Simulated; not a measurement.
# Hf2Cr3Si: what a guessed cell relaxes into, part 3 of 4

The task: take a trial cell of Hf2Cr3Si to zero force and stress.

DFT PBE, scalar-relativistic, plane waves, PAW. Earlier steps stand in the parts before.

**4. Full relaxation**

The end of the coarse run is made exact in the group found at a tolerance of 0.06 Å and reduced to its primitive cell.

input.yaml

```yaml
crystal:
  lattice:
    - [3.9545692514, 0.0, 0.0]
    - [-1.9772846257, 3.4247574328, 0.0]
    - [0.0, 0.0, 8.5516970683]
  atoms:
    - { symbol: Hf, position: [0.3333333333, 0.6666666667, 0.8065534591] }
    - { symbol: Hf, position: [0.3333333333, 0.6666666667, 0.1934465409] }
    - { symbol: Cr, position: [0.0, 0.0, 0.0], spin: -1.64 }
    - { symbol: Cr, position: [0.3333333333, 0.6666666667, 0.5], spin: -1.64 }
    - { symbol: Cr, position: [0.6666666667, 0.3333333333, 0.5], spin: 2.49 }
    - { symbol: Si, position: [0.6666666667, 0.3333333333, 0.0] }
basis:
  ecutwfc: 420
kpoints:
  mp_grid: { grid: [12, 12, 6] }
hamiltonian:
  xc: pbe
scf:
  occupations: { method: gaussian, width: 0.1 }
output:
  forces: true
  stress: true
  eigenvalues: true
  populations: true
magnetization:
  spin_polarized: true
relax:
  adjacent_minimum: "off"
  f_tol: 0.01
  max_steps: 80
  cell: { stress_tol: 0.05 }
```

Launch:

```sh
$ dft run input.yaml --threads 4 --pin off --max-ram 8192MiB --backend cpu --events-out ev --progress --plain --runs-dir out
```

Standard output:

```text
Warning: RAYON_NUM_THREADS=4 ignored (pool sized by the plan → 4); use --threads N
Engine: dft, x86_64-unknown-linux-gnu
Pseudopotentials: kind: paw
Pseudopotential: Hf, paw, valence charge 26, recommended cutoff 420 eV (normal), Hf.paw
Pseudopotential: Cr, paw, valence charge 14, recommended cutoff 420 eV (normal), Cr.paw
Pseudopotential: Si, paw, valence charge 4, recommended cutoff 420 eV (normal), Si.paw
Functional definition: PBE
  parameter kappa = 0.804
  parameter beta = 0.06672455060314922
  exchange = pbe_x(kappa = kappa, mu = beta*pi^2/3)
  correlation = pbe_c(beta = beta)
Crystal: 6 atoms, lattice volume = 115.819 Å³
Basis set: ecut = 420 eV, 2309 PW (Γ), exchange–correlation on 54×54×120 points (8 copies of the dense FFT grid, shifted against one another)
Bands: 63, of which v1, the nominal top of the filled ones, is band 49 counted from 1 (48 counted from 0)
Symmetry: 12 space group operations
Space group: P-6m2 (ITA 187), of the structure as read, at distance tolerance 4.9e-5 Å
Magnetic group: BNS 187.209 (UNI 1439), of the structure as read, at distance tolerance 4.9e-5 Å
k-points: 76 of 864 (time reversal used)
Non-local potential: Hf, projectors of the file, l = 0: 3, l = 1: 2, l = 2: 2, l = 3: 3
Non-local potential: Cr, projectors of the file, l = 0: 3, l = 1: 2, l = 2: 3, l = 3: 1
Non-local potential: Si, projectors of the file, l = 0: 2, l = 1: 2, l = 2: 2
PAW form: soft (Blöchl's): semilocal exchange-correlation on the pseudo side does not see the compensation charge
PAW one-centre angular grid: Hf, 590 points (default); XC on 64 Gauss nodes
PAW one-centre angular grid: Cr, 590 points (default); XC on 64 Gauss nodes
PAW one-centre angular grid: Si, 110 points (default); XC on 64 Gauss nodes
Initial density: superposition of atomic densities (chi_scale 0.1, normalization cell)
Starting moments: Σ|m| = 5.77 μB on 3 of 6 sites
Initial wavefunctions: pseudopotential atomic-orbital guess
Functional: x = pbe(κ = 0.804, μ = 0.2195149727645171), c = pbe(β = 0.06672455060314922)
SCF iter   1: F=—  HF=-42212.727645 eV  |F-HF|=—  |Δ(HF+E_count)|=         —  Δρ=5.90e-2 (↑5.49e-2 ↓5.90e-2)  dr2=2.06e1  dr2_m=1.76e-1  M=-0.580 μB ∫|m|=5.125 μB  β_m=0.30  ethr=3.10e-3  ⟨swp⟩=5.2  Hψ=32093  notcnv=0  defer=1
Mixer restart at iter 1: flushing history
preconditioner: auto → Kerker (q_TF=auto, 2.653 Å⁻¹)  [metal: Δε(μ)=0.003 eV  Ē_g=9.117 eV  σ=0.100 eV  W_gap=0.01  n_scr=36 (ndim 8)  ℏωp=26.3 eV  f_vac=0.000  D(μ)=8.28/eV (n_scr^D=92)]
spin=Collinear: Kerker preconditioning applied to the charge; magnetization (m = ρ↑ − ρ↓) channel mixes plain (no charge-response kernel on spin).
SCF iter   2: F=—  HF=-42209.200077 eV  |F-HF|=—  |Δ(HF+E_count)|=    3.53e0  Δρ=2.73e-2 (↑2.73e-2 ↓2.72e-2)  dr2=6.68e0  dr2_m=5.98e-2  M=-0.700 μB ∫|m|=5.388 μB  β_m=0.41  ethr=3.10e-3  ⟨swp⟩=2.9  Hψ=19592  notcnv=0  defer=908
SCF iter   3: F=—  HF=-42208.056032 eV  |F-HF|=—  |Δ(HF+E_count)|=    1.14e0  Δρ=1.39e-2 (↑1.35e-2 ↓1.39e-2)  dr2=1.71e0  dr2_m=4.65e-2  M=-0.722 μB ∫|m|=5.590 μB  β_m=0.70  ethr=3.10e-3  ⟨swp⟩=2.2  Hψ=13543  notcnv=0  defer=932
SCF iter   4: F=—  HF=-42207.972420 eV  |F-HF|=—  |Δ(HF+E_count)|=   8.36e-2  Δρ=4.67e-3 (↑4.67e-3 ↓4.11e-3)  dr2=1.09e-1  dr2_m=1.05e-2  M=-0.631 μB ∫|m|=5.761 μB  β_m=0.85  ethr=1.75e-3  ⟨swp⟩=2.6  Hψ=13946  notcnv=0  defer=899
SCF iter   5: F=—  HF=-42208.036787 eV  |F-HF|=—  |Δ(HF+E_count)|=         —  Δρ=1.33e-2 (↑1.33e-2 ↓1.23e-2)  dr2=8.72e-2  dr2_m=1.55e-1  M=-0.461 μB ∫|m|=6.185 μB  β_m=0.85  ethr=1.12e-4  ⟨swp⟩=2.1  Hψ=18518  notcnv=0  defer=890
Mixer restart at iter 5: flushing history
SCF iter   6: F=—  HF=-42208.036219 eV  |F-HF|=—  |Δ(HF+E_count)|=   5.68e-4  Δρ=5.12e-3 (↑4.36e-3 ↓5.12e-3)  dr2=6.50e-2  dr2_m=7.63e-3  M=-0.509 μB ∫|m|=6.247 μB  β_m=0.81  ethr=8.90e-5  ⟨swp⟩=2.1  Hψ=18270  notcnv=0  defer=890
SCF iter   7: F=—  HF=-42208.025356 eV  |F-HF|=—  |Δ(HF+E_count)|=   1.09e-2  Δρ=5.10e-3 (↑4.19e-3 ↓5.10e-3)  dr2=3.44e-2  dr2_m=1.53e-2  M=-0.427 μB ∫|m|=6.264 μB  β_m=0.74  ethr=6.63e-5  ⟨swp⟩=2.1  Hψ=19300  notcnv=0  defer=885
SCF iter   8: F=—  HF=-42208.012483 eV  |F-HF|=—  |Δ(HF+E_count)|=   1.29e-2  Δρ=1.81e-3 (↑1.81e-3 ↓1.29e-3)  dr2=2.20e-3  dr2_m=2.12e-3  M=-0.430 μB ∫|m|=6.297 μB  β_m=0.77  ethr=3.51e-5  ⟨swp⟩=2.0  Hψ=17301  notcnv=0  defer=872
SCF iter   9: F=—  HF=-42208.012109 eV  |F-HF|=—  |Δ(HF+E_count)|=   3.74e-4  Δρ=8.79e-4 (↑8.79e-4 ↓6.71e-4)  dr2=8.47e-4  dr2_m=5.69e-4  M=-0.413 μB ∫|m|=6.264 μB  β_m=0.89  ethr=2.24e-6  ⟨swp⟩=2.0  Hψ=17422  notcnv=0  defer=873
SCF iter  10: F=—  HF=-42208.011972 eV  |F-HF|=—  |Δ(HF+E_count)|=   1.37e-4  Δρ=5.92e-4 (↑3.13e-4 ↓5.92e-4)  dr2=1.98e-4  dr2_m=1.90e-4  M=-0.385 μB ∫|m|=6.238 μB  β_m=0.94  ethr=8.64e-7  ⟨swp⟩=2.0  Hψ=15863  notcnv=0  defer=873
SCF iter  11: F=—  HF=-42208.012096 eV  |F-HF|=—  |Δ(HF+E_count)|=   1.23e-4  Δρ=6.27e-4 (↑2.86e-4 ↓6.27e-4)  dr2=5.12e-4  dr2_m=1.32e-4  M=-0.373 μB ∫|m|=6.221 μB  β_m=0.84  ethr=2.02e-7  ⟨swp⟩=2.0  Hψ=17132  notcnv=0  defer=872
SCF iter  12: F=—  HF=-42208.012044 eV  |F-HF|=—  |Δ(HF+E_count)|=   5.15e-5  Δρ=3.03e-4 (↑2.22e-4 ↓3.03e-4)  dr2=8.68e-5  dr2_m=5.70e-5  M=-0.363 μB ∫|m|=6.209 μB  β_m=0.87  ethr=2.02e-7  ⟨swp⟩=2.0  Hψ=16938  notcnv=0  defer=872
SCF iter  13: F=—  HF=-42208.011968 eV  |F-HF|=—  |Δ(HF+E_count)|=   7.62e-5  Δρ=1.04e-4 (↑1.04e-4 ↓4.52e-5)  dr2=1.39e-5  dr2_m=4.58e-6  M=-0.346 μB ∫|m|=6.194 μB  β_m=0.94  ethr=8.86e-8  ⟨swp⟩=2.0  Hψ=15903  notcnv=0  defer=869
SCF iter  14: F=—  HF=-42208.011973 eV  |F-HF|=—  |Δ(HF+E_count)|=   4.75e-6  Δρ=3.45e-5 (↑3.45e-5 ↓3.21e-5)  dr2=7.96e-6  dr2_m=5.24e-8  M=-0.336 μB ∫|m|=6.183 μB  β_m=0.97  ethr=1.42e-8  ⟨swp⟩=2.0  Hψ=14961  notcnv=0  defer=869
SCF iter  15: F=—  HF=-42208.011972 eV  |F-HF|=—  |Δ(HF+E_count)|=   2.17e-7  Δρ=3.86e-5 (↑2.43e-5 ↓3.86e-5)  dr2=4.41e-6  dr2_m=1.11e-7  M=-0.333 μB ∫|m|=6.180 μB  β_m=0.80  ethr=8.13e-9  ⟨swp⟩=2.0  Hψ=16962  notcnv=0  defer=869
SCF iter  16: F=—  HF=-42208.011972 eV  |F-HF|=—  |Δ(HF+E_count)|=   7.61e-8  Δρ=2.19e-5 (↑1.67e-5 ↓2.19e-5)  dr2=2.03e-6  dr2_m=3.84e-8  M=-0.333 μB ∫|m|=6.181 μB  β_m=0.90  ethr=4.50e-9  ⟨swp⟩=2.0  Hψ=13886  notcnv=0  defer=869
SCF iter  17: F=—  HF=-42208.011972 eV  |F-HF|=—  |Δ(HF+E_count)|=   6.09e-8  Δρ=3.85e-6 (↑3.85e-6 ↓3.57e-6)  dr2=1.26e-7  dr2_m=3.96e-9  M=-0.334 μB ∫|m|=6.181 μB  β_m=0.95  ethr=2.08e-9  ⟨swp⟩=2.0  Hψ=11498  notcnv=0  defer=869
SCF iter  18: F=—  HF=-42208.011972 eV  |F-HF|=—  |Δ(HF+E_count)|=   5.53e-9  Δρ=3.85e-6 (↑2.94e-6 ↓3.85e-6)  dr2=7.96e-8  dr2_m=1.62e-9  M=-0.334 μB ∫|m|=6.181 μB  β_m=0.87  ethr=1.28e-10  ⟨swp⟩=1.8  Hψ=11437  notcnv=0  defer=869
SCF iter  19: F=—  HF=-42208.011972 eV  |F-HF|=—  |Δ(HF+E_count)|=   5.87e-9  Δρ=3.96e-6 (↑3.96e-6 ↓3.83e-6)  dr2=1.09e-7  dr2_m=2.63e-10  M=-0.334 μB ∫|m|=6.181 μB  β_m=0.92  ethr=8.13e-11  ⟨swp⟩=1.9  Hψ=10483  notcnv=0  defer=869
SCF iter  20: F=-42208.011972 eV  HF=-42208.011972 eV  |F-HF|=6.32e-9  |Δ(HF+E_count)|=   6.18e-9  Δρ=9.48e-7 (↑8.99e-7 ↓9.48e-7)  dr2=6.47e-9  dr2_m=2.82e-11  M=-0.334 μB ∫|m|=6.181 μB  ethr=8.13e-11  ⟨swp⟩=9.7  Hψ=35789  notcnv=0
SCF 1 converged in 20 iterations: F = -42208.011972 eV  dr2 = 6.47e-9
relax step   1: F+E_penalty+E_count = -42208.01197241 eV  Δ(F+E_penalty+E_count) = +0.000e0 eV  max|allowed force component| = 2.841e-2 eV/Å  Δτ_max = 0.0000 Å  P = -0.330 GPa  Ω = 115.819 Å³  (20 SCF iters, dr2 threshold 1.00e-7 eV, accepted)
[... 20 lines left out ...]
relax step   2: F+E_penalty+E_count = -42208.01546361 eV  Δ(F+E_penalty+E_count) = -3.491e-3 eV  max|allowed force component| = 1.713e-2 eV/Å  Δτ_max = 0.0104 Å  P = -0.595 GPa  Ω = 115.875 Å³  energy of the carried Pulay correction = -1.548e-5 eV  (12 SCF iters, dr2 threshold 6.00e-7 eV, accepted)
[... 24 lines left out ...]
relax step   3: F+E_penalty+E_count = -42208.02009992 eV  Δ(F+E_penalty+E_count) = -4.636e-3 eV  max|allowed force component| = 4.690e-2 eV/Å  Δτ_max = 0.0186 Å  P = +0.467 GPa  Ω = 113.925 Å³  energy of the carried Pulay correction = +5.333e-4 eV  (17 SCF iters, dr2 threshold 6.00e-7 eV, accepted)
[... 19 lines left out ...]
relax step   4: F+E_penalty+E_count = -42208.02080645 eV  Δ(F+E_penalty+E_count) = -7.065e-4 eV  max|allowed force component| = 8.717e-3 eV/Å  Δτ_max = 0.0006 Å  P = -0.022 GPa  Ω = 114.509 Å³  energy of the carried Pulay correction = +3.678e-4 eV  (14 SCF iters, dr2 threshold 6.00e-7 eV, accepted)
[... 20 lines left out ...]
relax step   5: F+E_penalty+E_count = -42208.02051843 eV  Δ(F+E_penalty+E_count) = +2.880e-4 eV  max|allowed force component| = 8.757e-3 eV/Å  Δτ_max = 0.0000 Å  P = -0.023 GPa  Ω = 114.509 Å³  stress off target by 2.59e-2 GPa  SCF on the basis re-selected at this cell (its energy is not comparable with the rows above)  (15 SCF iters)
basis re-selected at this cell: Δ(F+E_penalty+E_count) = +2.880e-4 eV, ΔP = -0.001 GPa vs the last step (what re-selecting the basis moved, of the pressure what is left beyond the Pulay correction that the steps carried, after the strain that the cell walked since its last selection, with what the two solves' SCF thresholds leave and, on support functions, any second-order correction that the steps lacked; it is no measure of the basis error at this ecutwfc). This SCF's stress stands 2.59e-2 GPa from its target on what of the cell is left free (relax.cell.stress_tol is 5.00e-2 GPa) and its largest allowed force component is 8.76e-3 eV/Å (relax.f_tol is 1.00e-2 eV/Å): within both
SCF converged after 15 iterations
Magnetization: 0.3066 μB (49.1533 up, 48.8467 down)
Absolute magnetization: 5.2330 μB (∫|ρ↑−ρ↓|, with the PAW one-centre terms)
Spin contamination: 1.8118 ħ² per cell (⟨S²⟩ above its minimum at these occupations)
Per-site moments (μB) at R_I (Å): [(0.03184654356176761, 1.0834461817248364), (0.03184654356176778, 1.083446181724837), (-0.3615187799073015, 0.9302841098647154), (-1.7700695869282572, 0.9302841098647154), (2.130264484408336, 0.9302841098647154), (0.005542575663396705, 0.9302841098647154)]
Free energy (F): -42208.020518 eV
Harris-Foulkes:  -42208.020518 eV  (|F-HF|=1.46e-11)
Internal energy: -42207.986371 eV  (E = F + TS)
E sigma→0 (E₀):  -42208.003445 eV
Entropy (-TS):   -0.034147 eV (-5.691 meV/atom)
Fermi energy:    14.096036 eV
--- Per-component energies (eV) ---
  E_band       = -827.559693
  E_kinetic    = 1919.121924
  E_local      = -17181.419009  (includes V_loc(G=0)·N_el)
  E_nonlocal   = -2212.421570
  E_hartree    = 7823.336447
  E_xc         = -1070.418773
  E_vxc        = -1108.349899  (∫ρ·V_xc dr)
  E_paw        = -17962.946263  (= ΣΔE_a)
  E_vpaw       = 2108.834825  (= ΣTr[D̂ρ^β])
  E_aug_tail   = 0.001133  (compensation charges beyond the density's cutoff)
  E_ewald      = -13523.240262
  E_smearing   = -0.034147  (= −TS)
  E_closure    = -0.000000  (closes the sum)
  Σ components = -42208.020518   (vs F -42208.020518, Δ=0.00e0)
--- Forces (eV/Å), atoms counted from 1 ---
  atom   1  Hf     0.00000000    -0.00000000     0.00875713
  atom   2  Hf    -0.00000000    -0.00000000    -0.00875713
  atom   3  Cr    -0.00000000     0.00000000    -0.00000000
  atom   4  Cr     0.00000000    -0.00000000     0.00000000
  atom   5  Cr    -0.00000000     0.00000000    -0.00000000
  atom   6  Si    -0.00000000     0.00000000    -0.00000000
  max |Σ_I F_I| component: 5.11e-16 eV/Å
--- Stress (GPa, compression-positive) ---
       -0.021820      -0.000000       0.000000
        0.000000      -0.021820      -0.000000
        0.000000      -0.000000      -0.025866
  P = ⅓ Tr σ = -0.0232 GPa (-0.232 kbar)
--- Band table (eV; the first three rows and the last of 152) ---
  k-point 0 ↑: bands = ["-58.0140", "-56.5762", "-55.5771", "-48.0075", "-48.0044", "-29.4728", "-29.4285", "-29.4285", "-28.0537", "-28.0537", "-27.8839", "-27.0597", "-26.9446", "-26.9446", "-16.7041", "-16.6374", "-16.6374", "-16.6280", "-16.6280", "-16.5677", "1.9900", "1.9949", "2.0130", "2.0132", "2.0258", "2.0258", "2.0298", "2.0298", "2.0373", "2.0424", "2.0424", "2.0511", "2.0511", "2.0520", "4.4661", "9.2079", "9.4554", "10.8629", "10.8629", "11.8067", "12.5365", "12.6657", "12.6657", "13.1249", "13.1249", "13.2742", "13.2742", "14.0968", "14.3288", "14.3288", "14.8980", "15.0926", "15.0926", "15.2649", "15.2649", "16.7319", "16.7319", "16.8193", "17.0103", "17.0103", "17.5488", "18.2069", "18.2069"]
[... 3 lines left out ...]
--- Relaxed structure (4 steps of the walk, 4 accepted, 1 SCFs on fresh bases) ---
  F+E_penalty+E_count = -42208.02051843 eV   max|allowed force component| = 8.757e-3 eV/Å   (the final SCF, on the basis selected at the relaxed cell)
  cell:  # Å, volume = 114.5094 Å³
    - [3.9061802272961814, 0.0, 0.0]
    - [-1.9530901136480907, 3.382851308598966, 0.0]
    - [0.0, 0.0, 8.665746305274858]
  atoms:
    - { symbol: Hf, position: [0.3333333333333333, 0.6666666666666666, 0.8030940562524935] }
    - { symbol: Hf, position: [0.3333333333333333, 0.6666666666666666, 0.19690594374750636] }
    - { symbol: Cr, position: [-1.850371707681668e-17, -1.953170135845816e-17, 0.0] }
    - { symbol: Cr, position: [0.3333333333333333, 0.6666666666666666, 0.5] }
    - { symbol: Cr, position: [0.6666666666666666, 0.3333333333333333, 0.5] }
    - { symbol: Si, position: [0.6666666666666666, 0.3333333333333333, 0.0] }
--- Löwdin populations: 6 sites ---
  site symbol       q [e]    m [muB]
     0     Hf     25.6546     0.1012
     1     Hf     25.6546     0.1012
     2     Cr     14.0560    -0.4415
     3     Cr     14.0939    -2.2492
     4     Cr     13.8478     2.7220
     5     Si      4.2695     0.0329
  spilling = 0.004324 (of n_electrons = 98.000000)
```

Wall time 7.2 min (4 threads of Intel Xeon at 2.50GHz (Skylake/Cascade Lake), shared host); peak memory 1.1 GiB.

Step by step:

```
step  energy from step 1 (eV/cell)  largest force component (eV/Å)  pressure (GPa)  volume (Å³)
   1                        0.0000                          0.0284           -0.33       115.82
   2                       -0.0035                          0.0171           -0.60       115.87
   3                       -0.0081                          0.0469            0.47       113.92
   4                       -0.0088                          0.0087           -0.02       114.51
   5                       -0.0085                          0.0088           -0.02       114.51
```

Step 1 is the start. Step 5 repeats the geometry before it on a plane-wave basis chosen anew for that cell, so its energy need not be comparable with the rows above.

|  | before | after | change |
| --- | --- | --- | --- |
| a (Å) | 3.955 | 3.906 | -1.2 % |
| b (Å) | 3.955 | 3.906 | -1.2 % |
| c (Å) | 8.552 | 8.666 | +1.3 % |
| volume (Å³/atom) | 19.30 | 19.08 | -1.1 % |
| shortest distance (Å) | 2.283 | 2.255 | -1.2 % |
| space group (0.01 Å) | P-6m2 | P-6m2 | same |

The run keeps the 12 symmetry operations of the start, so it could not have lowered the symmetry.

By site:

| atom | moment in the atom's sphere (μB) | Löwdin electrons |
| --- | --- | --- |
| Hf1 | 0.03 | 25.65 |
| Hf2 | 0.03 | 25.65 |
| Cr3 | -0.36 | 14.06 |
| Cr4 | -1.77 | 14.09 |
| Cr5 | 2.13 | 13.85 |
| Si6 | 0.01 | 4.27 |

The Löwdin counts miss 0.42 of the 98 electrons, which the atomic orbitals do not span, so they are no charges.

(Continued in part 4 of 4.)
